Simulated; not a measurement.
# HfZr2Te6: one candidate of a structure search, part 4 of 4

Aim: relax a trial structure of HfZr2Te6 and see where it ends.

DFT PBE, scalar-relativistic, plane waves, PAW.

## (5) Full relaxation

The end of the coarse run is made exact in the group found at a tolerance of 0.06 Å and reduced to its primitive cell.

The input, input.yaml:

```yaml
crystal:
  lattice:
    - [3.9680784109, 0.0, 0.0]
    - [-1.9840392054, 3.436456708, 0.0]
    - [0.0, 0.0, 21.4694064395]
  atoms:
    - { symbol: Zr, position: [0.0, 0.0, 0.8344702114] }
    - { symbol: Zr, position: [0.0, 0.0, 0.1655297886] }
    - { symbol: Hf, position: [0.0, 0.0, 0.5] }
    - { symbol: Te, position: [0.3333333333, 0.6666666667, 0.9183727995] }
    - { symbol: Te, position: [0.3333333333, 0.6666666667, 0.249589673] }
    - { symbol: Te, position: [0.3333333333, 0.6666666667, 0.5827856953] }
    - { symbol: Te, position: [0.6666666667, 0.3333333333, 0.0816272005] }
    - { symbol: Te, position: [0.6666666667, 0.3333333333, 0.4172143047] }
    - { symbol: Te, position: [0.6666666667, 0.3333333333, 0.750410327] }
basis:
  ecutwfc: 420
kpoints:
  mp_grid: { grid: [12, 12, 2] }
hamiltonian:
  xc: pbe
scf:
  occupations: { method: gaussian, width: 0.1 }
output:
  forces: true
  stress: true
  eigenvalues: true
  write_density: true
  write_potential: true
  elf: true
  volumetric_format: npy
relax:
  adjacent_minimum: "off"
  f_tol: 0.01
  max_steps: 80
  cell: { stress_tol: 0.05 }
```

Launch:

```bash
dft run input.yaml --threads 1 --pin off --max-ram 2560MiB --backend cpu --events-out ev --progress --plain --runs-dir out
```

The log of the run:

```text
Warning: RAYON_NUM_THREADS=1 ignored (pool sized by the plan → 1); use --threads N
[... 10 set-up lines as earlier in the session ...]
Crystal: 9 atoms, lattice volume = 292.760 Å³
Basis set: ecut = 420 eV, 5747 PW (Γ), exchange–correlation on 54×54×288 points (8 copies of the dense FFT grid, shifted against one another)
Bands: 88, of which v1, the nominal top of the filled ones, is band 73 counted from 1 (72 counted from 0)
[... 1 set-up line as earlier in the session ...]
Space group: P-3m1 (ITA 164), of the structure as read, at distance tolerance 6.6e-5 Å
k-points: 38 of 288
[... 10 set-up lines as earlier in the session ...]
SCF iter   1: F=—  HF=-65976.620925 eV  |F-HF|=—  |Δ(HF+E_count)|=         —  Δρ=1.46e-3  dr2=9.34e-3  ethr=1.77e-3  ⟨swp⟩=6.3  Hψ=12118  notcnv=0  defer=4
preconditioner: auto → LDOS  [metal: Δε(μ)=0.021 eV  Ē_g=8.770 eV  σ=0.100 eV  W_gap=0.12  n_scr=82 (ndim 8)  ℏωp=17.1 eV  f_vac=0.075  D(μ)=2.77/eV (n_scr^D=8)  β→1.0]
SCF iter   2: F=—  HF=-65976.624489 eV  |F-HF|=—  |Δ(HF+E_count)|=   3.56e-3  Δρ=7.07e-4  dr2=7.78e-3  ethr=6.40e-6  ⟨swp⟩=2.5  Hψ=6681  notcnv=0  defer=6
SCF iter   3: F=—  HF=-65976.623536 eV  |F-HF|=—  |Δ(HF+E_count)|=   9.53e-4  Δρ=3.59e-4  dr2=1.74e-3  ethr=5.33e-6  ⟨swp⟩=3.0  Hψ=5943  notcnv=0  defer=6
SCF iter   4: F=—  HF=-65976.623305 eV  |F-HF|=—  |Δ(HF+E_count)|=   2.32e-4  Δρ=8.98e-5  dr2=1.17e-4  ethr=1.19e-6  ⟨swp⟩=2.0  Hψ=3778  notcnv=0  defer=6
SCF iter   5: F=—  HF=-65976.623295 eV  |F-HF|=—  |Δ(HF+E_count)|=   1.00e-5  Δρ=2.45e-5  dr2=8.67e-6  ethr=7.99e-8  ⟨swp⟩=2.0  Hψ=3758  notcnv=0  defer=6
SCF iter   6: F=—  HF=-65976.623405 eV  |F-HF|=—  |Δ(HF+E_count)|=   1.11e-4  Δρ=6.58e-6  dr2=3.27e-7  ethr=5.94e-9  ⟨swp⟩=2.0  Hψ=3856  notcnv=0  defer=6
SCF iter   7: F=-65976.623405 eV  HF=-65976.623405 eV  |F-HF|=1.38e-9  |Δ(HF+E_count)|=   4.79e-8  Δρ=1.73e-6  dr2=8.82e-9  ethr=6.85e-11  ⟨swp⟩=14.1  Hψ=23284  notcnv=0
SCF 1 converged in 7 iterations: F = -65976.623405 eV  dr2 = 8.82e-9
relax step   1: F+E_penalty+E_count = -65976.62340510 eV  Δ(F+E_penalty+E_count) = +0.000e0 eV  max|allowed force component| = 1.560e-2 eV/Å  Δτ_max = 0.0000 Å  P = +0.034 GPa  Ω = 292.760 Å³  (7 SCF iters, dr2 threshold 1.00e-7 eV, accepted)
Crystal: 9 atoms, lattice volume = 292.846 Å³
[... 2 set-up lines as earlier in the session ...]
iter 1 solved again at ethr=6.81e-7 eV; its pass at ethr=3.10e-3 eV (dr2=9.94e-4 eV) is discarded
SCF iter   1: F=—  HF=-65976.623628 eV  |F-HF|=—  |Δ(HF+E_count)|=         —  Δρ=4.89e-4  dr2=9.67e-4  ethr=6.81e-7  ⟨swp⟩=2.9  Hψ=13900  notcnv=0
preconditioner: auto → LDOS  [metal: Δε(μ)=0.021 eV  Ē_g=8.771 eV  σ=0.100 eV  W_gap=0.12  n_scr=82 (ndim 8)  ℏωp=17.1 eV  f_vac=0.072  D(μ)=2.69/eV (n_scr^D=8)  β→1.0]
SCF iter   2: F=—  HF=-65976.623696 eV  |F-HF|=—  |Δ(HF+E_count)|=   6.76e-5  Δρ=3.63e-4  dr2=1.03e-3  ethr=6.62e-7  ⟨swp⟩=2.0  Hψ=5633  notcnv=0
SCF iter   3: F=—  HF=-65976.623482 eV  |F-HF|=—  |Δ(HF+E_count)|=   2.14e-4  Δρ=7.11e-5  dr2=6.43e-5  ethr=6.62e-7  ⟨swp⟩=2.0  Hψ=5622  notcnv=0
SCF iter   4: F=—  HF=-65976.623447 eV  |F-HF|=—  |Δ(HF+E_count)|=   3.46e-5  Δρ=2.41e-5  dr2=2.16e-6  ethr=4.41e-8  ⟨swp⟩=2.0  Hψ=5830  notcnv=0
SCF iter   5: F=—  HF=-65976.623578 eV  |F-HF|=—  |Δ(HF+E_count)|=   1.31e-4  Δρ=6.15e-6  dr2=2.32e-7  ethr=1.48e-9  ⟨swp⟩=2.0  Hψ=6002  notcnv=0
SCF iter   6: F=—  HF=-65976.623578 eV  |F-HF|=—  |Δ(HF+E_count)|=   1.64e-8  Δρ=1.78e-6  dr2=1.53e-8  ethr=1.04e-11  ⟨swp⟩=7.8  Hψ=21498  notcnv=0
SCF iter   7: F=-65976.623578 eV  HF=-65976.623578 eV  |F-HF|=3.78e-10  |Δ(HF+E_count)|=   2.79e-9  Δρ=6.06e-7  dr2=1.41e-9  ethr=1.04e-11  ⟨swp⟩=7.9  Hψ=16987  notcnv=0
SCF 2 converged in 7 iterations: F = -65976.623578 eV  dr2 = 1.41e-9
relax step   2: F+E_penalty+E_count = -65976.62357839 eV  Δ(F+E_penalty+E_count) = -1.733e-4 eV  max|allowed force component| = 1.746e-2 eV/Å  Δτ_max = 0.0116 Å  P = -0.048 GPa  Ω = 292.846 Å³  energy of the carried Pulay correction = -1.257e-5 eV  (7 SCF iters, dr2 threshold 1.52e-8 eV, accepted)
Crystal: 9 atoms, lattice volume = 292.417 Å³
iter 1 solved again at ethr=6.95e-7 eV; its pass at ethr=3.10e-3 eV (dr2=1.01e-3 eV) is discarded
SCF iter   1: F=—  HF=-65976.623758 eV  |F-HF|=—  |Δ(HF+E_count)|=         —  Δρ=2.16e-4  dr2=1.03e-3  ethr=6.95e-7  ⟨swp⟩=2.2  Hψ=13256  notcnv=0
preconditioner: auto → LDOS  [metal: Δε(μ)=0.020 eV  Ē_g=8.772 eV  σ=0.100 eV  W_gap=0.11  n_scr=82 (ndim 8)  ℏωp=17.1 eV  f_vac=0.069  D(μ)=2.70/eV (n_scr^D=8)  β→1.0]
SCF iter   2: F=—  HF=-65976.623859 eV  |F-HF|=—  |Δ(HF+E_count)|=   1.01e-4  Δρ=2.69e-4  dr2=1.10e-3  ethr=6.95e-7  ⟨swp⟩=2.0  Hψ=6005  notcnv=0
SCF iter   3: F=—  HF=-65976.623681 eV  |F-HF|=—  |Δ(HF+E_count)|=   1.77e-4  Δρ=5.60e-5  dr2=3.80e-5  ethr=6.95e-7  ⟨swp⟩=2.0  Hψ=3981  notcnv=0
SCF iter   4: F=—  HF=-65976.623644 eV  |F-HF|=—  |Δ(HF+E_count)|=   3.71e-5  Δρ=7.07e-6  dr2=4.99e-7  ethr=2.60e-8  ⟨swp⟩=2.0  Hψ=5522  notcnv=0
SCF iter   5: F=—  HF=-65976.623782 eV  |F-HF|=—  |Δ(HF+E_count)|=   1.37e-4  Δρ=2.04e-6  dr2=3.06e-8  ethr=3.42e-10  ⟨swp⟩=2.0  Hψ=3995  notcnv=0
SCF iter   6: F=-65976.623782 eV  HF=-65976.623782 eV  |F-HF|=4.58e-9  |Δ(HF+E_count)|=  7.28e-10  Δρ=7.46e-7  dr2=4.07e-9  ethr=1.30e-11  ⟨swp⟩=9.0  Hψ=20316  notcnv=0
SCF 3 converged in 6 iterations: F = -65976.623782 eV  dr2 = 4.07e-9
relax step   3: F+E_penalty+E_count = -65976.62378181 eV  Δ(F+E_penalty+E_count) = -2.034e-4 eV  max|allowed force component| = 5.274e-3 eV/Å  Δτ_max = 0.0039 Å  P = -0.028 GPa  Ω = 292.417 Å³  energy of the carried Pulay correction = +5.014e-5 eV  (6 SCF iters, dr2 threshold 1.90e-8 eV, accepted)
[... 12 lines left out ...]
relax step   4: F+E_penalty+E_count = -65976.62393979 eV  Δ(F+E_penalty+E_count) = -1.580e-4 eV  max|allowed force component| = 3.970e-3 eV/Å  Δτ_max = 0.0050 Å  P = -0.006 GPa  Ω = 291.775 Å³  energy of the carried Pulay correction = +1.442e-4 eV  (8 SCF iters, accepted)
[... 1 set-up line as earlier in the session ...]
iter 1 solved again at ethr=3.77e-7 eV; its pass at ethr=3.10e-3 eV (dr2=5.51e-4 eV) is discarded
SCF iter   1: F=—  HF=-65976.623685 eV  |F-HF|=—  |Δ(HF+E_count)|=         —  Δρ=5.34e-6  dr2=1.09e-8  ethr=3.77e-7  ⟨swp⟩=3.9  Hψ=20615  notcnv=0
eigensolver tolerance schedule: the retry pair's looser diagonalisation over-reported the residual by 50559.06 of it (diagonalisation noise at an unbounded share of the residual, at the tolerance the schedule requests for it); recorded, not acted on — ethr = c·dr2/N_el stays at c = 1.0e-1
preconditioner: auto → LDOS  [metal: Δε(μ)=0.023 eV  Ē_g=8.773 eV  σ=0.100 eV  W_gap=0.13  n_scr=82 (ndim 8)  ℏωp=17.1 eV  f_vac=0.068  D(μ)=2.69/eV (n_scr^D=8)  β→1.0]
SCF iter   2: F=—  HF=-65976.623797 eV  |F-HF|=—  |Δ(HF+E_count)|=   1.13e-4  Δρ=1.49e-6  dr2=1.57e-8  ethr=7.46e-12  ⟨swp⟩=4.0  Hψ=9424  notcnv=0
SCF iter   3: F=—  HF=-65976.623797 eV  |F-HF|=—  |Δ(HF+E_count)|=   1.28e-8  Δρ=8.08e-7  dr2=2.09e-9  ethr=7.46e-12  ⟨swp⟩=2.0  Hψ=6118  notcnv=0
SCF iter   4: F=—  HF=-65976.623797 eV  |F-HF|=—  |Δ(HF+E_count)|=   2.63e-9  Δρ=2.43e-7  dr2=9.32e-11  ethr=1.43e-12  ⟨swp⟩=2.0  Hψ=6101  notcnv=0
SCF iter   5: F=-65976.623797 eV  HF=-65976.623797 eV  |F-HF|=0.00e0  |Δ(HF+E_count)|=  8.00e-10  Δρ=7.77e-8  dr2=3.56e-11  ethr=1.00e-12  ⟨swp⟩=8.0  Hψ=15956  notcnv=0
SCF 5 converged in 5 iterations: F = -65976.623797 eV  dr2 = 3.56e-11
relax step   5: F+E_penalty+E_count = -65976.62379729 eV  Δ(F+E_penalty+E_count) = +1.425e-4 eV  max|allowed force component| = 3.968e-3 eV/Å  Δτ_max = 0.0000 Å  P = -0.006 GPa  Ω = 291.775 Å³  stress off target by 1.38e-2 GPa  SCF on the basis re-selected at this cell (its energy is not comparable with the rows above)  (5 SCF iters)
basis re-selected at this cell: Δ(F+E_penalty+E_count) = +1.425e-4 eV, ΔP = -0.000 GPa vs the last step (what re-selecting the basis moved, of the pressure what is left beyond the Pulay correction that the steps carried, after the strain that the cell walked since its last selection, with what the two solves' SCF thresholds leave and, on support functions, any second-order correction that the steps lacked; it is no measure of the basis error at this ecutwfc). This SCF's stress stands 1.38e-2 GPa from its target on what of the cell is left free (relax.cell.stress_tol is 5.00e-2 GPa) and its largest allowed force component is 3.97e-3 eV/Å (relax.f_tol is 1.00e-2 eV/Å): within both
SCF converged after 5 iterations
Free energy (F): -65976.623797 eV
Harris-Foulkes:  -65976.623797 eV  (|F-HF|=0.00e0)
Internal energy: -65976.610331 eV  (E = F + TS)
E sigma→0 (E₀):  -65976.617064 eV
Entropy (-TS):   -0.013466 eV (-1.496 meV/atom)
Fermi energy:    9.278074 eV
--- Per-component energies (eV) ---
  E_band       = -2066.373070
  E_kinetic    = 2165.175589
  E_local      = -20962.585477  (includes V_loc(G=0)·N_el)
  E_nonlocal   = -2946.176353
  E_hartree    = 10982.217783
  E_xc         = -1367.365249
  E_vxc        = -1270.566117  (∫ρ·V_xc dr)
  E_paw        = -40809.545124  (= ΣΔE_a)
  E_vpaw       = -1016.654661  (= ΣTr[D̂ρ^β])
  E_aug_tail   = -0.001128  (compensation charges beyond the density's cutoff)
  E_ewald      = -13038.330372
  E_smearing   = -0.013466  (= −TS)
  E_closure    = -0.000000  (closes the sum)
  Σ components = -65976.623797   (vs F -65976.623797, Δ=0.00e0)
--- Forces (eV/Å), atoms counted from 1 ---
  atom   1  Zr     0.00000000     0.00000000     0.00000054
  atom   2  Zr    -0.00000000    -0.00000000    -0.00000054
  atom   3  Hf     0.00000000     0.00000000     0.00000000
  atom   4  Te     0.00000000     0.00000000     0.00028693
  atom   5  Te     0.00000000     0.00000000     0.00042921
  atom   6  Te     0.00000000     0.00000000    -0.00396796
  atom   7  Te    -0.00000000    -0.00000000    -0.00028693
  atom   8  Te    -0.00000000    -0.00000000     0.00396796
  atom   9  Te    -0.00000000    -0.00000000    -0.00042921
  max |Σ_I F_I| component: 2.31e-18 eV/Å
--- Stress (GPa, compression-positive) ---
       -0.001531      -0.000000      -0.000000
       -0.000000      -0.001531      -0.000000
       -0.000000      -0.000000      -0.013801
  P = ⅓ Tr σ = -0.0056 GPa (-0.056 kbar)
--- Band table (eV; the first three rows and the last of 38) ---
  k-point 0: bands = ["-53.6656", "-40.3539", "-40.3539", "-27.0880", "-27.0880", "-27.0846", "-27.0846", "-27.0687", "-27.0687", "-27.0680", "-27.0680", "-27.0598", "-27.0592", "-27.0252", "-27.0252", "-27.0248", "-27.0248", "-27.0138", "-27.0138", "-27.0138", "-27.0138", "-27.0070", "-27.0070", "-27.0068", "-27.0068", "-26.9973", "-26.9968", "-26.9946", "-26.9946", "-26.9946", "-26.9946", "-26.9838", "-26.9838", "-22.2694", "-22.2673", "-22.2673", "-18.3599", "-18.3598", "-18.3260", "-18.3260", "-18.3260", "-18.3260", "-3.6612", "-3.6387", "-3.6373", "-3.6245", "-3.6245", "-3.6189", "-3.6189", "-2.6726", "-2.3767", "-2.2765", "-1.6926", "-1.6220", "-1.4080", "4.5292", "5.1329", "5.3677", "7.2417", "7.2417", "7.3268", "7.3268", "7.3447", "7.3447", "7.5621", "7.5811", "9.0339", "9.5865", "9.5865", "9.6597", "9.6597", "9.7521", "9.7521", "9.9548", "10.0027", "10.0027", "10.0082", "10.0082", "10.2099", "10.2099", "10.4605", "10.5077", "12.9406", "12.9406", "13.1178", "13.1178", "13.3872", "13.3872"]
  k-point 1: bands = ["-53.6656", "-40.3539", "-40.3539", "-27.0880", "-27.0880", "-27.0847", "-27.0847", "-27.0687", "-27.0687", "-27.0680", "-27.0680", "-27.0598", "-27.0592", "-27.0252", "-27.0252", "-27.0248", "-27.0248", "-27.0138", "-27.0138", "-27.0138", "-27.0138", "-27.0070", "-27.0070", "-27.0068", "-27.0068", "-26.9973", "-26.9968", "-26.9946", "-26.9946", "-26.9946", "-26.9946", "-26.9838", "-26.9838", "-22.2694", "-22.2673", "-22.2673", "-18.3599", "-18.3598", "-18.3260", "-18.3260", "-18.3260", "-18.3260", "-3.6612", "-3.6387", "-3.6373", "-3.6245", "-3.6245", "-3.6189", "-3.6189", "-2.6710", "-2.3973", "-2.2478", "-1.7596", "-1.5283", "-1.4446", "4.6118", "4.8711", "5.6245", "7.0559", "7.2419", "7.2419", "7.3251", "7.3251", "7.3461", "7.3461", "8.4270", "8.5048", "9.5764", "9.5764", "9.6840", "9.6840", "9.7377", "9.7377", "10.0026", "10.0026", "10.0083", "10.0083", "10.1899", "10.2099", "10.2099", "10.2908", "10.5534", "12.9619", "12.9619", "13.0839", "13.0839", "13.4003", "13.4003"]
  k-point 2: bands = ["-53.6655", "-40.3536", "-40.3536", "-27.0878", "-27.0877", "-27.0849", "-27.0844", "-27.0690", "-27.0688", "-27.0680", "-27.0679", "-27.0596", "-27.0591", "-27.0252", "-27.0250", "-27.0248", "-27.0245", "-27.0138", "-27.0138", "-27.0135", "-27.0135", "-27.0071", "-27.0071", "-27.0069", "-27.0068", "-26.9971", "-26.9967", "-26.9947", "-26.9947", "-26.9946", "-26.9946", "-26.9837", "-26.9836", "-22.2721", "-22.2683", "-22.2681", "-18.3579", "-18.3579", "-18.3331", "-18.3331", "-18.3275", "-18.3275", "-3.6604", "-3.6393", "-3.6364", "-3.6250", "-3.6244", "-3.6202", "-3.6188", "-2.6014", "-2.3119", "-2.2132", "-1.6660", "-1.5951", "-1.3887", "4.6179", "5.2047", "5.4349", "6.9035", "6.9446", "7.1079", "7.2618", "7.3445", "7.3703", "7.8706", "7.9086", "8.8087", "8.9069", "8.9582", "9.0887", "9.2052", "9.2818", "9.3252", "9.9421", "10.0875", "10.1945", "10.3989", "10.4000", "10.4230", "10.5710", "10.7922", "10.8918", "12.5951", "12.6861", "12.8756", "12.9389", "13.0150", "13.3310"]
  k-point 37: bands = ["-53.6639", "-40.3477", "-40.3477", "-27.0874", "-27.0839", "-27.0839", "-27.0826", "-27.0694", "-27.0694", "-27.0685", "-27.0679", "-27.0568", "-27.0568", "-27.0233", "-27.0228", "-27.0226", "-27.0226", "-27.0114", "-27.0114", "-27.0112", "-27.0112", "-27.0077", "-27.0077", "-27.0072", "-27.0064", "-26.9960", "-26.9960", "-26.9946", "-26.9946", "-26.9940", "-26.9940", "-26.9811", "-26.9811", "-22.3147", "-22.3147", "-22.2465", "-18.3983", "-18.3983", "-18.3983", "-18.3983", "-18.3271", "-18.3271", "-3.6511", "-3.6489", "-3.6262", "-3.6262", "-3.6254", "-3.6254", "-3.6189", "-1.1551", "-1.1551", "-1.0290", "-1.0290", "-1.0181", "-1.0181", "5.0647", "5.6014", "5.6156", "5.6156", "5.7664", "5.7850", "5.7850", "5.8392", "5.8392", "6.6508", "6.9686", "7.0488", "7.0488", "7.0981", "7.1058", "7.1058", "7.2810", "7.2810", "10.7902", "10.7937", "10.8220", "10.8824", "10.8824", "11.1704", "11.1704", "11.3736", "11.3736", "12.6054", "12.6054", "12.7921", "12.7921", "13.3404", "13.3404"]
--- Relaxed structure (4 steps of the walk, 4 accepted, 1 SCFs on fresh bases) ---
  F+E_penalty+E_count = -65976.62379729 eV   max|allowed force component| = 3.968e-3 eV/Å   (the final SCF, on the basis selected at the relaxed cell)
  cell:  # Å, volume = 291.7752 Å³
    - [3.9714759408283826, -2.8892236361300137e-11, -6.183615051930777e-19]
    - [-1.9857379703891698, 3.439399055290529, 3.091807525926551e-19]
    - [-3.3456633430317452e-18, 7.140478642242492e-32, 21.360618833360178]
  atoms:
    - { symbol: Zr, position: [2.570566863226494e-20, 2.1600726761116566e-31, 0.8345985922176599] }
    - { symbol: Zr, position: [-2.570566863226441e-20, -2.1619408115274476e-31, 0.1654014077823401] }
    - { symbol: Hf, position: [-9.62964972193618e-35, -1.9615421866418614e-34, 0.49999999999999994] }
    - { symbol: Te, position: [0.33333333333333326, 0.6666666666666666, 0.9189233979492085] }
    - { symbol: Te, position: [0.33333333333333326, 0.6666666666666666, 0.24980870306191477] }
    - { symbol: Te, position: [0.33333333333333326, 0.6666666666666666, 0.5831101661246786] }
    - { symbol: Te, position: [0.6666666666666665, 0.33333333333333326, 0.0810766020507911] }
    - { symbol: Te, position: [0.6666666666666665, 0.33333333333333326, 0.41688983387532125] }
    - { symbol: Te, position: [0.6666666666666665, 0.33333333333333326, 0.7501912969380851] }
```

It took 5.5 min on 1 thread of Intel Xeon Platinum 8259CL at 2.50GHz (Skylake/Cascade Lake), shared host; peak memory 1.1 GiB.

Step by step:

```csv
step,E - E(step 1) (eV/cell),largest force component (eV/Å),pressure (GPa),volume (Å³)
1,0.0000,0.0156,0.03,292.76
2,-0.0002,0.0175,-0.05,292.85
3,-0.0004,0.0053,-0.03,292.42
4,-0.0005,0.0040,-0.01,291.78
5,-0.0004,0.0040,-0.01,291.78
```

Step 1 is the start. Step 5 repeats the geometry before it on a plane-wave basis chosen anew for that cell, so its energy need not be comparable with the rows above.

|  | before | after | change |
| --- | --- | --- | --- |
| a (Å) | 3.968 | 3.971 | +0.1 % |
| b (Å) | 3.968 | 3.971 | +0.1 % |
| c (Å) | 21.469 | 21.361 | -0.5 % |
| volume (Å³/atom) | 32.53 | 32.42 | -0.3 % |
| shortest distance (Å) | 2.900 | 2.900 | 0.0 % |
| space group (0.01 Å) | P-3m1 | P-3m1 | same |

The run keeps the 12 symmetry operations of the start, so it could not have lowered the symmetry.

Density in a lattice plane of the grid's cell (edges 3.97 and 21.36 Å, at 0.000 of the third edge), which holds Zr and Hf.

Values in e/Å³, 12 rows by 6 columns:
```
 0.07  0.12  0.26  0.38  0.26  0.12
 2.81  2.53  0.16  0.11  0.16  2.53
 0.07  0.11  0.26  0.38  0.25  0.11
 0.01  0.01  0.03  0.04  0.03  0.01
 0.07  0.12  0.26  0.38  0.26  0.12
33.97  5.69  0.17  0.11  0.17  5.69
 0.07  0.12  0.26  0.38  0.26  0.12
 0.01  0.01  0.03  0.04  0.03  0.01
 0.07  0.11  0.25  0.38  0.26  0.11
 2.81  2.53  0.16  0.11  0.16  2.53
 0.07  0.12  0.26  0.38  0.26  0.12
 0.01  0.01  0.03  0.04  0.03  0.01
```
Columns run along the first of these edges and rows up along the second, over one cell in 6 and 12 even steps from the bottom left corner. Atoms in the plane (fractional): Zr at (0.00, 0.83), Zr at (1.00, 0.17), Hf at (1.00, 0.50).

ELF in the same plane.

Values, 12 rows by 6 columns:
```
0.11 0.35 0.66 0.58 0.65 0.35
0.01 0.78 0.10 0.27 0.10 0.78
0.10 0.35 0.65 0.58 0.66 0.35
0.00 0.01 0.04 0.05 0.04 0.01
0.11 0.35 0.66 0.58 0.65 0.35
0.77 0.73 0.10 0.28 0.10 0.73
0.11 0.35 0.65 0.58 0.66 0.35
0.00 0.01 0.04 0.05 0.04 0.01
0.10 0.35 0.66 0.58 0.65 0.35
0.01 0.78 0.10 0.27 0.10 0.78
0.11 0.35 0.65 0.58 0.66 0.35
0.00 0.01 0.04 0.06 0.04 0.01
```
Columns run along the first of these edges and rows up along the second, over one cell in 6 and 12 even steps from the bottom left corner. Atoms in the plane (fractional): Zr at (0.00, 0.83), Zr at (1.00, 0.17), Hf at (1.00, 0.50).

Both are smooth fields of the valence electrons: close to the nuclei they are not physical.

Outside the cores ELF peaks at 0.80 beside Te, off the lines to its neighbours, 1.3 Å from Te.

## (6) Results

The summary covers parts 1 to 4. Changes of volume or cell count from the first structure of part 1.

| quantity | value |
| --- | --- |
| symmetry at the end (tolerance 0.05 Å) | space group P-3m1 (No. 164) |
| conventional cell | a = 3.971 Å, b = 3.971 Å, c = 21.361 Å, α = 90.00°, β = 90.00°, γ = 120.00° |
| volume | 32.42 Å³/atom |
| energy over the elements | -0.87 eV/atom |
| gap on the mesh | none (metal) |

**Reading.** The space group P-3m1 (No. 164) is kept, and the volume per atom grows by 11.8 % from the first guess. It lies below the elements, which doesn't yet make it stable: competing phases were not computed in this session. No finished test with a distortion of lower symmetry is shown, so the end may be a saddle point. The runs treat Hf, Te without spin-orbit coupling. Layers here are held mostly by dispersion, which this level lacks, so their spacing and the stiffness across them are unreliable there. Other magnetic orders were not searched.
